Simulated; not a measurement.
# ZrBrCl: a trial structure relaxed

The task: take a trial cell of ZrBrCl to zero force and stress.

Method: DFT PBE+D3(BJ), scalar-relativistic, plane waves, PAW.

## (1) Starting point

Symmetry: R3m, No. 160, trigonal system. Conventional cell: a = 3.666 Å, b = 3.666 Å, c = 18.132 Å, α = 90.00°, β = 90.00°, γ = 120.00°. Around Zr (site symmetry 3m) lie 3 Cl at 2.60 Å and 3 Br at 2.75 Å. Br (site symmetry 3m) is surrounded by 3 Zr at 2.75 Å. Around Cl (site symmetry 3m) lie 3 Zr at 2.60 Å.

Coordinates:

```cif
data_structure
_symmetry_space_group_name_H-M 'P 1'
_symmetry_Int_Tables_number 1
_cell_length_a 6.4037
_cell_length_b 6.4037
_cell_length_c 6.4037
_cell_angle_alpha 33.266
_cell_angle_beta 33.266
_cell_angle_gamma 33.266
_cell_volume 70.34
loop_
_atom_site_label
_atom_site_type_symbol
_atom_site_fract_x
_atom_site_fract_y
_atom_site_fract_z
_atom_site_occupancy
Zr1 Zr 0.23650 0.23650 0.23650 1
Br1 Br 0.00000 0.00000 0.00000 1
Cl1 Cl 0.48655 0.48655 0.48655 1
```

Recipe of the guess: close-packed anion layers stacked AB|C, with sites between them filled layer by layer (R3m, No. 160). Its size is a rough estimate.

## (2) Probe: one point on a coarse mesh

input.yaml

```yaml
crystal:
  lattice:
    - [1.833, 1.05828304, 6.04383867]
    - [-1.833, 1.05828304, 6.04383867]
    - [0.0, -2.11656609, 6.04383867]
  atoms:
    - { symbol: Zr, position: [0.23649934, 0.23649934, 0.23649934] }
    - { symbol: Br, position: [0.0, 0.0, 0.0] }
    - { symbol: Cl, position: [0.48655139, 0.48655139, 0.48655139] }
basis:
  ecutwfc: 420
kpoints:
  mp_grid: { grid: [6, 6, 6] }
hamiltonian:
  xc: pbe
  dispersion: d3bj
scf:
  occupations: { method: gaussian, width: 0.1 }
  lower_state_search: "off"
output:
  forces: true
  stress: true
  eigenvalues: true
```

Started as:

```console
$ dft run input.yaml --threads 1 --pin off --max-ram 2560MiB --backend cpu --events-out ev --progress --plain --runs-dir out
```

Output, cut to the lines that bear on the results:

```text
[...]
SCF converged after 6 iterations
Free energy (F): -8051.262946 eV
[...]
E sigma→0 (E₀):  -8051.258895 eV
Entropy (-TS):   -0.008103 eV (-2.701 meV/atom)
Fermi energy:    9.674983 eV
[...]
--- Forces (eV/Å), atoms counted from 1 ---
  atom   1  Zr     0.00000000    -0.00000000     0.32297431
  atom   2  Br     0.00000000    -0.00000000     0.13203329
  atom   3  Cl    -0.00000000     0.00000000    -0.45516589
[...]
--- Stress (GPa, compression-positive) ---
       -4.847819       0.000000       0.000000
        0.000000      -4.847819      -0.000000
        0.000000      -0.000000       4.512582
  P = ⅓ Tr σ = -1.7277 GPa (-17.277 kbar)
--- Band table (eV; the first three rows and the last of 32) ---
  k-point 0: bands = ["-40.3061", "-18.4414", "-18.2852", "-18.2852", "-8.3304", "-7.3268", "2.0043", "3.9466", "3.9466", "5.5121", "5.8609", "5.8609", "9.5903", "9.7574", "9.7574", "11.3896", "11.6810"]
[...]
```

It took 7.2 s on 1 thread of Intel Xeon at 2.50GHz (Skylake/Cascade Lake), shared host; peak memory 0.39 GiB.

From the probe: pressure -1.7 GPa, largest force 0.46 eV/Å, gap on this mesh none (metal). A cheap, loose relaxation comes first.

## (3) Coarse relaxation

input.yaml, as its differences from that of step 2:

```diff
@@ -23 +23,6 @@
   eigenvalues: true
+relax:
+  adjacent_minimum: "off"
+  f_tol: 0.04
+  max_steps: 70
+  cell: { stress_tol: 0.4 }
```

Started as:

```console
$ dft run input.yaml --threads 1 --pin off --max-ram 2560MiB --backend cpu --events-out ev --progress --plain --runs-dir out
```

Output:

```text
Warning: RAYON_NUM_THREADS=1 ignored (pool sized by the plan → 1); use --threads N
basis.fft_grid_basis auto: the FFT boxes are laid along the combinations [[1, 0, -1], [0, 1, -1], [0, 0, 1]] of the cell's own vectors, 3.666, 3.666 and 6.404 Å long. The dense box has 25×25×45 points. Along the cell's own vectors, as sized, it would have 45×45×45, 3.24 times as many. Of the 6 symmetry operations that the crystal satisfies within crystal.symmetry.tolerance (time reversal apart; of a slab, those that keep its plane) the dense box along the cell's own vectors carries 6, and the one as laid loses 4 of those. basis.fft_grid_basis: typed keeps the cell's own vectors: state it where this run's energies or levels are differenced outside the engine with another run's, or held beside a run that keeps those vectors.
Engine: dft, x86_64-unknown-linux-gnu
Pseudopotentials: kind: paw
Pseudopotential: Zr, paw, valence charge 12, recommended cutoff 420 eV (normal), Zr.paw
Pseudopotential: Br, paw, valence charge 7, recommended cutoff 420 eV (normal), Br.paw
Pseudopotential: Cl, paw, valence charge 7, recommended cutoff 420 eV (normal), Cl.paw
Functional definition: PBE
  parameter kappa = 0.804
  parameter beta = 0.06672455060314922
  exchange = pbe_x(kappa = kappa, mu = beta*pi^2/3)
  correlation = pbe_c(beta = beta)
Crystal: 3 atoms, lattice volume = 70.344 Å³
Basis set: ecut = 420 eV, 1407 PW (Γ), FFT grids on a1−a3, a2−a3, a3, exchange–correlation on 50×50×90 points (8 copies of the dense FFT grid, shifted against one another)
Bands: 17, of which v1, the nominal top of the filled ones, is band 13 counted from 1 (12 counted from 0)
Symmetry: 6 space group operations
Space group: R3m (ITA 160), of the structure as read, at distance tolerance 4.1e-5 Å
k-points: 32 of 216 (time reversal used)
Non-local potential: Zr, projectors of the file, l = 0: 3, l = 1: 2, l = 2: 2, l = 3: 2
Non-local potential: Br, projectors of the file, l = 0: 2, l = 1: 2, l = 2: 2
Non-local potential: Cl, projectors of the file, l = 0: 2, l = 1: 2, l = 2: 2
PAW form: soft (Blöchl's): semilocal exchange-correlation on the pseudo side does not see the compensation charge
PAW one-centre angular grid: Zr, 590 points (default); XC on 64 Gauss nodes
PAW one-centre angular grid: Br, 110 points (default); XC on 64 Gauss nodes
PAW one-centre angular grid: Cl, 110 points (default); XC on 64 Gauss nodes
Initial density: superposition of atomic densities (neutral atoms: chi_scale 0, normalization atom), corrected by the library's trained network
Initial wavefunctions: pseudopotential atomic-orbital guess
Functional: x = pbe(κ = 0.804, μ = 0.2195149727645171), c = pbe(β = 0.06672455060314922)
SCF iter   1: F=—  HF=-8051.264345 eV  |F-HF|=—  |Δ(HF+E_count)|=         —  Δρ=2.50e-3  dr2=1.05e-2  ethr=1.77e-3  ⟨swp⟩=6.2  Hψ=2898  notcnv=0
preconditioner: auto → LDOS  [metal: Δε(μ)=0.105 eV  Ē_g=9.611 eV  σ=0.100 eV  W_gap=0.49  n_scr=16 (ndim 8)  ℏωp=18.8 eV  f_vac=0.026  D(μ)=1.56/eV (n_scr^D=2)  β→1.0]
SCF iter   2: F=—  HF=-8051.263574 eV  |F-HF|=—  |Δ(HF+E_count)|=   7.71e-4  Δρ=1.43e-3  dr2=2.83e-3  ethr=4.02e-5  ⟨swp⟩=2.0  Hψ=1048  notcnv=0
SCF iter   3: F=—  HF=-8051.262994 eV  |F-HF|=—  |Δ(HF+E_count)|=   5.80e-4  Δρ=4.95e-4  dr2=3.38e-4  ethr=1.09e-5  ⟨swp⟩=2.0  Hψ=779  notcnv=0
SCF iter   4: F=—  HF=-8051.262948 eV  |F-HF|=—  |Δ(HF+E_count)|=   4.63e-5  Δρ=1.26e-4  dr2=2.37e-5  ethr=1.30e-6  ⟨swp⟩=2.0  Hψ=759  notcnv=0
SCF iter   5: F=—  HF=-8051.262946 eV  |F-HF|=—  |Δ(HF+E_count)|=   1.79e-6  Δρ=4.31e-5  dr2=1.53e-6  ethr=9.10e-8  ⟨swp⟩=2.0  Hψ=793  notcnv=0
SCF iter   6: F=-8051.262946 eV  HF=-8051.262946 eV  |F-HF|=2.66e-9  |Δ(HF+E_count)|=   2.87e-8  Δρ=9.95e-6  dr2=6.60e-8  ethr=3.85e-10  ⟨swp⟩=4.5  Hψ=2701  notcnv=0
SCF 1 converged in 6 iterations: F = -8051.262946 eV  dr2 = 6.60e-8
relax step   1: F+E_penalty+E_count = -8051.26294632 eV  Δ(F+E_penalty+E_count) = +0.000e0 eV  max|allowed force component| = 4.551e-1 eV/Å  Δτ_max = 0.0000 Å  P = -1.728 GPa  Ω = 70.344 Å³  (6 SCF iters, dr2 threshold 1.00e-7 eV, accepted)
Crystal: 3 atoms, lattice volume = 66.064 Å³
Basis set: ecut = 420 eV, 1269 PW (Γ), FFT grids on a1−a3, a2−a3, a3, exchange–correlation on 50×50×90 points (8 copies of the dense FFT grid, shifted against one another)
Initial density: handed on by an earlier stage of this run
Initial wavefunctions: those handed on with the density
iter 1 solved again at ethr=1.40e-3 eV; its pass at ethr=3.10e-3 eV (dr2=3.65e-1 eV) is discarded
SCF iter   1: F=—  HF=-8051.622029 eV  |F-HF|=—  |Δ(HF+E_count)|=         —  Δρ=1.13e-2  dr2=3.67e-1  ethr=1.40e-3  ⟨swp⟩=1.0  Hψ=3691  notcnv=0
preconditioner: auto → LDOS  [metal: Δε(μ)=0.060 eV  Ē_g=9.411 eV  σ=0.100 eV  W_gap=0.32  n_scr=16 (ndim 8)  ℏωp=19.4 eV  f_vac=0.010  D(μ)=1.52/eV (n_scr^D=4)  β→1.0]
SCF iter   2: F=—  HF=-8051.576608 eV  |F-HF|=—  |Δ(HF+E_count)|=   4.54e-2  Δρ=9.59e-3  dr2=1.28e-1  ethr=1.40e-3  ⟨swp⟩=2.0  Hψ=896  notcnv=0
SCF iter   3: F=—  HF=-8051.541722 eV  |F-HF|=—  |Δ(HF+E_count)|=   3.49e-2  Δρ=2.30e-3  dr2=6.29e-3  ethr=4.94e-4  ⟨swp⟩=2.0  Hψ=1112  notcnv=0
SCF iter   4: F=—  HF=-8051.540520 eV  |F-HF|=—  |Δ(HF+E_count)|=   1.20e-3  Δρ=5.06e-4  dr2=2.89e-4  ethr=2.42e-5  ⟨swp⟩=2.0  Hψ=756  notcnv=0
SCF iter   5: F=—  HF=-8051.540530 eV  |F-HF|=—  |Δ(HF+E_count)|=   1.02e-5  Δρ=1.38e-4  dr2=1.11e-5  ethr=1.11e-6  ⟨swp⟩=2.0  Hψ=794  notcnv=0
SCF iter   6: F=—  HF=-8051.540534 eV  |F-HF|=—  |Δ(HF+E_count)|=   3.90e-6  Δρ=4.16e-5  dr2=1.13e-6  ethr=4.27e-8  ⟨swp⟩=2.1  Hψ=899  notcnv=0
SCF iter   7: F=-8051.540535 eV  HF=-8051.540535 eV  |F-HF|=3.02e-8  |Δ(HF+E_count)|=   2.46e-7  Δρ=8.18e-6  dr2=2.37e-8  ethr=1.15e-9  ⟨swp⟩=6.2  Hψ=2662  notcnv=0
SCF 2 converged in 7 iterations: F = -8051.540535 eV  dr2 = 2.37e-8
relax step   2: F+E_penalty+E_count = -8051.54053464 eV  Δ(F+E_penalty+E_count) = -2.776e-1 eV  max|allowed force component| = 8.970e-2 eV/Å  Δτ_max = 0.0922 Å  P = -0.877 GPa  Ω = 66.064 Å³  energy of the carried Pulay correction = +4.122e-4 eV  (7 SCF iters, dr2 threshold 3.00e-7 eV, accepted)
Crystal: 3 atoms, lattice volume = 64.433 Å³
Basis set: ecut = 420 eV, 1263 PW (Γ), FFT grids on a1−a3, a2−a3, a3, exchange–correlation on 50×50×90 points (8 copies of the dense FFT grid, shifted against one another)
iter 1 solved again at ethr=2.44e-4 eV; its pass at ethr=3.10e-3 eV (dr2=6.34e-2 eV) is discarded
SCF iter   1: F=—  HF=-8051.645430 eV  |F-HF|=—  |Δ(HF+E_count)|=         —  Δρ=5.44e-3  dr2=6.29e-2  ethr=2.44e-4  ⟨swp⟩=1.0  Hψ=3719  notcnv=0
preconditioner: auto → LDOS  [metal: Δε(μ)=0.031 eV  Ē_g=9.592 eV  σ=0.100 eV  W_gap=0.17  n_scr=16 (ndim 8)  ℏωp=19.6 eV  f_vac=0.014  D(μ)=1.60/eV (n_scr^D=4)  β→1.0]
SCF iter   2: F=—  HF=-8051.632842 eV  |F-HF|=—  |Δ(HF+E_count)|=   1.26e-2  Δρ=3.10e-3  dr2=8.45e-3  ethr=2.42e-4  ⟨swp⟩=2.0  Hψ=892  notcnv=0
SCF iter   3: F=—  HF=-8051.631256 eV  |F-HF|=—  |Δ(HF+E_count)|=   1.59e-3  Δρ=1.28e-3  dr2=2.83e-3  ethr=3.25e-5  ⟨swp⟩=2.4  Hψ=960  notcnv=0
SCF iter   4: F=—  HF=-8051.630668 eV  |F-HF|=—  |Δ(HF+E_count)|=   5.88e-4  Δρ=3.82e-4  dr2=2.52e-4  ethr=1.09e-5  ⟨swp⟩=2.0  Hψ=739  notcnv=0
SCF iter   5: F=—  HF=-8051.630623 eV  |F-HF|=—  |Δ(HF+E_count)|=   4.46e-5  Δρ=9.24e-5  dr2=1.52e-5  ethr=9.69e-7  ⟨swp⟩=2.5  Hψ=818  notcnv=0
SCF iter   6: F=—  HF=-8051.630621 eV  |F-HF|=—  |Δ(HF+E_count)|=   1.66e-6  Δρ=2.31e-5  dr2=4.93e-7  ethr=5.85e-8  ⟨swp⟩=2.0  Hψ=768  notcnv=0
SCF iter   7: F=-8051.630621 eV  HF=-8051.630621 eV  |F-HF|=7.71e-9  |Δ(HF+E_count)|=   1.88e-8  Δρ=6.17e-6  dr2=1.65e-8  ethr=1.15e-9  ⟨swp⟩=6.1  Hψ=2632  notcnv=0
SCF 3 converged in 7 iterations: F = -8051.630621 eV  dr2 = 1.65e-8
relax step   3: F+E_penalty+E_count = -8051.63062140 eV  Δ(F+E_penalty+E_count) = -9.009e-2 eV  max|allowed force component| = 1.252e-1 eV/Å  Δτ_max = 0.0268 Å  P = +1.530 GPa  Ω = 64.433 Å³  energy of the carried Pulay correction = +5.762e-4 eV  (7 SCF iters, dr2 threshold 3.00e-7 eV, accepted)
Crystal: 3 atoms, lattice volume = 67.269 Å³
Basis set: ecut = 420 eV, 1307 PW (Γ), FFT grids on a1−a3, a2−a3, a3, exchange–correlation on 50×50×90 points (8 copies of the dense FFT grid, shifted against one another)
iter 1 solved again at ethr=6.17e-4 eV; its pass at ethr=3.10e-3 eV (dr2=1.60e-1 eV) is discarded
SCF iter   1: F=—  HF=-8051.679137 eV  |F-HF|=—  |Δ(HF+E_count)|=         —  Δρ=5.96e-3  dr2=1.60e-1  ethr=6.17e-4  ⟨swp⟩=1.0  Hψ=3278  notcnv=0
preconditioner: auto → LDOS  [metal: Δε(μ)=0.030 eV  Ē_g=9.742 eV  σ=0.100 eV  W_gap=0.17  n_scr=16 (ndim 8)  ℏωp=19.2 eV  f_vac=0.025  D(μ)=1.61/eV (n_scr^D=4)  β→1.0]
SCF iter   2: F=—  HF=-8051.664850 eV  |F-HF|=—  |Δ(HF+E_count)|=   1.43e-2  Δρ=6.32e-3  dr2=7.04e-2  ethr=6.17e-4  ⟨swp⟩=2.0  Hψ=892  notcnv=0
SCF iter   3: F=—  HF=-8051.645717 eV  |F-HF|=—  |Δ(HF+E_count)|=   1.91e-2  Δρ=1.18e-3  dr2=1.80e-3  ethr=2.71e-4  ⟨swp⟩=2.0  Hψ=932  notcnv=0
SCF iter   4: F=—  HF=-8051.645446 eV  |F-HF|=—  |Δ(HF+E_count)|=   2.71e-4  Δρ=3.40e-4  dr2=1.24e-4  ethr=6.91e-6  ⟨swp⟩=2.0  Hψ=777  notcnv=0
SCF iter   5: F=—  HF=-8051.645443 eV  |F-HF|=—  |Δ(HF+E_count)|=   2.84e-6  Δρ=8.77e-5  dr2=4.57e-6  ethr=4.76e-7  ⟨swp⟩=2.0  Hψ=786  notcnv=0
SCF iter   6: F=-8051.645443 eV  HF=-8051.645443 eV  |F-HF|=1.34e-7  |Δ(HF+E_count)|=   3.44e-7  Δρ=2.39e-5  dr2=2.72e-7  ethr=1.15e-9  ⟨swp⟩=5.2  Hψ=3078  notcnv=0
SCF 4 converged in 6 iterations: F = -8051.645443 eV  dr2 = 2.72e-7
relax step   4: F+E_penalty+E_count = -8051.64544321 eV  Δ(F+E_penalty+E_count) = -1.482e-2 eV  max|allowed force component| = 9.580e-2 eV/Å  Δτ_max = 0.0447 Å  P = -0.161 GPa  Ω = 67.269 Å³  energy of the carried Pulay correction = +2.936e-4 eV  (6 SCF iters, dr2 threshold 3.00e-7 eV, accepted)
Crystal: 3 atoms, lattice volume = 67.106 Å³
Basis set: ecut = 420 eV, 1301 PW (Γ), FFT grids on a1−a3, a2−a3, a3, exchange–correlation on 50×50×90 points (8 copies of the dense FFT grid, shifted against one another)
iter 1 solved again at ethr=4.09e-6 eV; its pass at ethr=3.10e-3 eV (dr2=1.06e-3 eV) is discarded
SCF iter   1: F=—  HF=-8051.646477 eV  |F-HF|=—  |Δ(HF+E_count)|=         —  Δρ=9.27e-4  dr2=1.02e-3  ethr=4.09e-6  ⟨swp⟩=2.6  Hψ=3195  notcnv=0
preconditioner: auto → LDOS  [insulator: Δε(μ)=0.234 eV  Ē_g=9.577 eV  σ=0.100 eV  W_gap=0.50  n_scr=16 (ndim 8)  ℏωp=19.2 eV  f_vac=0.021  D(μ)=1.66/eV (n_scr^D=4)  ε∞_Penn≈5.0  β→1.0]
SCF iter   2: F=—  HF=-8051.646262 eV  |F-HF|=—  |Δ(HF+E_count)|=   2.15e-4  Δρ=5.56e-4  dr2=2.70e-4  ethr=3.93e-6  ⟨swp⟩=2.0  Hψ=930  notcnv=0
SCF iter   3: F=—  HF=-8051.646195 eV  |F-HF|=—  |Δ(HF+E_count)|=   6.70e-5  Δρ=1.51e-4  dr2=2.88e-5  ethr=1.04e-6  ⟨swp⟩=2.0  Hψ=917  notcnv=0
SCF iter   4: F=—  HF=-8051.646188 eV  |F-HF|=—  |Δ(HF+E_count)|=   6.92e-6  Δρ=3.54e-5  dr2=1.24e-6  ethr=1.11e-7  ⟨swp⟩=2.0  Hψ=767  notcnv=0
SCF iter   5: F=-8051.646188 eV  HF=-8051.646188 eV  |F-HF|=9.50e-8  |Δ(HF+E_count)|=   1.06e-7  Δρ=1.14e-5  dr2=1.56e-7  ethr=1.15e-9  ⟨swp⟩=6.0  Hψ=2628  notcnv=0
SCF 5 converged in 5 iterations: F = -8051.646188 eV  dr2 = 1.56e-7
relax step   5: F+E_penalty+E_count = -8051.64618805 eV  Δ(F+E_penalty+E_count) = -7.448e-4 eV  max|allowed force component| = 6.598e-2 eV/Å  Δτ_max = 0.0062 Å  P = -0.051 GPa  Ω = 67.106 Å³  energy of the carried Pulay correction = +3.095e-4 eV  (5 SCF iters, dr2 threshold 3.00e-7 eV, accepted)
Crystal: 3 atoms, lattice volume = 67.156 Å³
iter 1 solved again at ethr=5.70e-7 eV; its pass at ethr=3.10e-3 eV (dr2=1.48e-4 eV) is discarded
SCF iter   1: F=—  HF=-8051.646466 eV  |F-HF|=—  |Δ(HF+E_count)|=         —  Δρ=3.58e-4  dr2=1.52e-4  ethr=5.70e-7  ⟨swp⟩=2.3  Hψ=2927  notcnv=0
preconditioner: auto → LDOS  [metal: Δε(μ)=0.023 eV  Ē_g=9.588 eV  σ=0.100 eV  W_gap=0.13  n_scr=16 (ndim 8)  ℏωp=19.2 eV  f_vac=0.021  D(μ)=1.65/eV (n_scr^D=4)  β→1.0]
SCF iter   2: F=—  HF=-8051.646452 eV  |F-HF|=—  |Δ(HF+E_count)|=   1.37e-5  Δρ=2.52e-4  dr2=6.85e-5  ethr=5.70e-7  ⟨swp⟩=2.0  Hψ=928  notcnv=0
SCF iter   3: F=—  HF=-8051.646431 eV  |F-HF|=—  |Δ(HF+E_count)|=   2.10e-5  Δρ=4.72e-5  dr2=2.69e-6  ethr=2.63e-7  ⟨swp⟩=2.0  Hψ=850  notcnv=0
SCF iter   4: F=-8051.646431 eV  HF=-8051.646431 eV  |F-HF|=3.19e-8  |Δ(HF+E_count)|=   5.27e-7  Δρ=1.13e-5  dr2=1.16e-7  ethr=1.05e-9  ⟨swp⟩=3.2  Hψ=2360  notcnv=0
SCF 6 converged in 4 iterations: F = -8051.646431 eV  dr2 = 1.16e-7
relax step   6: F+E_penalty+E_count = -8051.64643074 eV  Δ(F+E_penalty+E_count) = -2.427e-4 eV  max|allowed force component| = 4.089e-3 eV/Å  Δτ_max = 0.0040 Å  P = +0.020 GPa  Ω = 67.156 Å³  energy of the carried Pulay correction = +3.046e-4 eV  (4 SCF iters, dr2 threshold 2.72e-7 eV, accepted)
Basis set: ecut = 420 eV, 1301 PW (Γ), FFT grids on a1−a3, a2−a3, a3, exchange–correlation on 48×48×96 points (8 copies of the dense FFT grid, shifted against one another)
Initial wavefunctions: pseudopotential atomic-orbital guess (no wavefunctions were taken with the density)
iter 1 solved again at ethr=5.63e-8 eV; its pass at ethr=3.10e-3 eV (dr2=1.46e-5 eV) is discarded
SCF iter   1: F=—  HF=-8051.647044 eV  |F-HF|=—  |Δ(HF+E_count)|=         —  Δρ=1.53e-4  dr2=1.73e-6  ethr=5.63e-8  ⟨swp⟩=4.2  Hψ=4743  notcnv=0
preconditioner: auto → LDOS  [metal: Δε(μ)=0.023 eV  Ē_g=9.587 eV  σ=0.100 eV  W_gap=0.13  n_scr=16 (ndim 8)  ℏωp=19.2 eV  f_vac=0.021  D(μ)=1.65/eV (n_scr^D=4)  β→1.0]
SCF iter   2: F=—  HF=-8051.647071 eV  |F-HF|=—  |Δ(HF+E_count)|=   2.68e-5  Δρ=1.42e-5  dr2=8.16e-8  ethr=6.67e-9  ⟨swp⟩=2.0  Hψ=958  notcnv=0
SCF iter   3: F=—  HF=-8051.647071 eV  |F-HF|=—  |Δ(HF+E_count)|=   6.65e-9  Δρ=5.29e-6  dr2=2.64e-8  ethr=3.14e-10  ⟨swp⟩=2.0  Hψ=962  notcnv=0
SCF iter   4: F=—  HF=-8051.647071 eV  |F-HF|=—  |Δ(HF+E_count)|=   8.23e-9  Δρ=2.07e-6  dr2=2.00e-9  ethr=1.01e-10  ⟨swp⟩=2.0  Hψ=809  notcnv=0
SCF iter   5: F=-8051.647071 eV  HF=-8051.647071 eV  |F-HF|=1.11e-10  |Δ(HF+E_count)|=  6.49e-10  Δρ=4.64e-7  dr2=1.81e-10  ethr=7.38e-12  ⟨swp⟩=4.5  Hψ=1911  notcnv=0
SCF 7 converged in 5 iterations: F = -8051.647071 eV  dr2 = 1.81e-10
relax step   7: F+E_penalty+E_count = -8051.64707116 eV  Δ(F+E_penalty+E_count) = -6.404e-4 eV  max|allowed force component| = 3.659e-3 eV/Å  Δτ_max = 0.0000 Å  P = +0.038 GPa  Ω = 67.156 Å³  stress off target by 9.87e-2 GPa  SCF on the basis re-selected at this cell (its energy is not comparable with the rows above)  (5 SCF iters)
basis re-selected at this cell: Δ(F+E_penalty+E_count) = -6.404e-4 eV, ΔP = +0.018 GPa vs the last step (what re-selecting the basis moved, of the pressure what is left beyond the Pulay correction that the steps carried, after the strain that the cell walked since its last selection, with what the two solves' SCF thresholds leave and, on support functions, any second-order correction that the steps lacked; it is no measure of the basis error at this ecutwfc). The dense FFT grid was sized anew with the basis: this SCF ran on 24×24×48 points, the steps before it on 25×25×45, so part of this shift can come from that change (see relax.cell in the input reference). This SCF's stress stands 9.87e-2 GPa from its target on what of the cell is left free (relax.cell.stress_tol is 4.00e-1 GPa) and its largest allowed force component is 3.66e-3 eV/Å (relax.f_tol is 4.00e-2 eV/Å): within both
SCF converged after 5 iterations
Free energy (F): -8051.647071 eV
Harris-Foulkes:  -8051.647071 eV  (|F-HF|=1.11e-10)
Internal energy: -8051.638812 eV  (E = F + TS)
E sigma→0 (E₀):  -8051.642941 eV
Entropy (-TS):   -0.008259 eV (-2.753 meV/atom)
Fermi energy:    9.680326 eV
--- Per-component energies (eV) ---
  E_band       = -142.820433
  E_kinetic    = 630.921053
  E_local      = -1421.643273  (includes V_loc(G=0)·N_el)
  E_nonlocal   = 179.136152
  E_hartree    = 488.052277
  E_xc         = -534.608905
  E_vxc        = -418.507545  (∫ρ·V_xc dr)
  E_paw        = -5860.092341  (= ΣΔE_a)
  E_vpaw       = -88.831283  (= ΣTr[D̂ρ^β])
  E_aug_tail   = 0.000114  (compensation charges beyond the density's cutoff)
  E_ewald      = -1532.369679
  E_disp       = -1.034210  (pairwise vdW)
  E_smearing   = -0.008259  (= −TS)
  E_closure    = -0.000000  (closes the sum)
  Σ components = -8051.647071   (vs F -8051.647071, Δ=0.00e0)
--- Forces (eV/Å), atoms counted from 1 ---
  atom   1  Zr     0.00000000    -0.00000000     0.00228560
  atom   2  Br     0.00000000    -0.00000000     0.00138662
  atom   3  Cl     0.00000000     0.00000000    -0.00365283
  max |Σ_I F_I| component: 1.94e-5 eV/Å
--- Stress (GPa, compression-positive) ---
        0.008195       0.000000       0.000000
        0.000000       0.008195      -0.000000
        0.000000      -0.000000       0.098686
  P = ⅓ Tr σ = 0.0384 GPa (0.384 kbar)
--- Band table (eV; the first three rows and the last of 32) ---
  k-point 0: bands = ["-39.8685", "-18.0504", "-17.6984", "-17.6984", "-7.8326", "-7.0968", "2.4358", "5.4646", "5.4811", "5.4811", "7.1423", "7.1423", "8.5326", "10.4053", "10.4053", "12.1305", "12.1305"]
  k-point 1: bands = ["-39.8555", "-18.0166", "-17.8329", "-17.7273", "-7.6138", "-7.0041", "2.8506", "4.5901", "5.3308", "5.3679", "5.8236", "6.8267", "8.8574", "10.0656", "10.9151", "12.1460", "12.2979"]
  k-point 2: bands = ["-39.8293", "-18.0929", "-17.9463", "-17.7845", "-7.2374", "-6.6964", "3.3006", "3.5120", "4.0636", "5.0125", "5.0609", "6.4126", "8.5048", "11.1391", "12.1692", "12.5352", "12.5797"]
  k-point 31: bands = ["-39.8685", "-18.0508", "-17.6984", "-17.6984", "-7.6566", "-7.3042", "3.3081", "4.0399", "5.5106", "5.5106", "7.0785", "7.0785", "9.1122", "10.4430", "10.4430", "12.1433", "12.1433"]
--- Relaxed structure (6 steps of the walk, 6 accepted, 1 SCFs on fresh bases) ---
  F+E_penalty+E_count = -8051.64707116 eV   max|allowed force component| = 3.659e-3 eV/Å   (the final SCF, on the basis selected at the relaxed cell)
  cell:  # Å, volume = 67.1561 Å³
    - [1.689634730078926, 0.9755110643706072, 6.7906194199842105]
    - [-1.689634730078926, 0.9755110643706072, 6.7906194199842105]
    - [1.6269029723923005e-17, -1.951022134359018, 6.7906194191771805]
  atoms:
    - { symbol: Zr, position: [0.23827871601128062, 0.23827871601128062, 0.23827871601128062] }
    - { symbol: Br, position: [-0.0003401613652603955, -0.00034016136526039535, -0.0003401613652603957] }
    - { symbol: Cl, position: [0.4851121753539797, 0.48511217535397966, 0.48511217535397966] }
```

It took 61 s on 1 thread of Intel Xeon at 2.50GHz (Skylake/Cascade Lake), shared host; peak memory 0.41 GiB.

Relaxation path:

```
step  energy from step 1 (eV/cell)  largest force component (eV/Å)  pressure (GPa)  volume (Å³)
   1                        0.0000                          0.4551           -1.73        70.34
   2                       -0.2776                          0.0897           -0.88        66.06
   3                       -0.3677                          0.1252            1.53        64.43
   4                       -0.3825                          0.0958           -0.16        67.27
   5                       -0.3832                          0.0660           -0.05        67.11
   6                       -0.3835                          0.0041            0.02        67.16
   7                       -0.3841                          0.0037            0.04        67.16
```

Step 1 is the start. Step 7 repeats the geometry before it on a plane-wave basis chosen anew for that cell, so its energy need not be comparable with the rows above.

Lengths and angles in the start's conventional setting:

|  | before | after | change |
| --- | --- | --- | --- |
| a (Å) | 3.666 | 3.379 | -7.8 % |
| b (Å) | 3.666 | 3.379 | -7.8 % |
| c (Å) | 18.132 | 20.372 | +12.4 % |
| volume (Å³/atom) | 23.45 | 22.39 | -4.5 % |
| shortest distance (Å) | 2.600 | 2.629 | +1.1 % |
| space group (0.01 Å) | R3m | R3m | same |

The run keeps the 6 symmetry operations of the start, so it could not have lowered the symmetry.

(Part 1 of 2 ends here.)
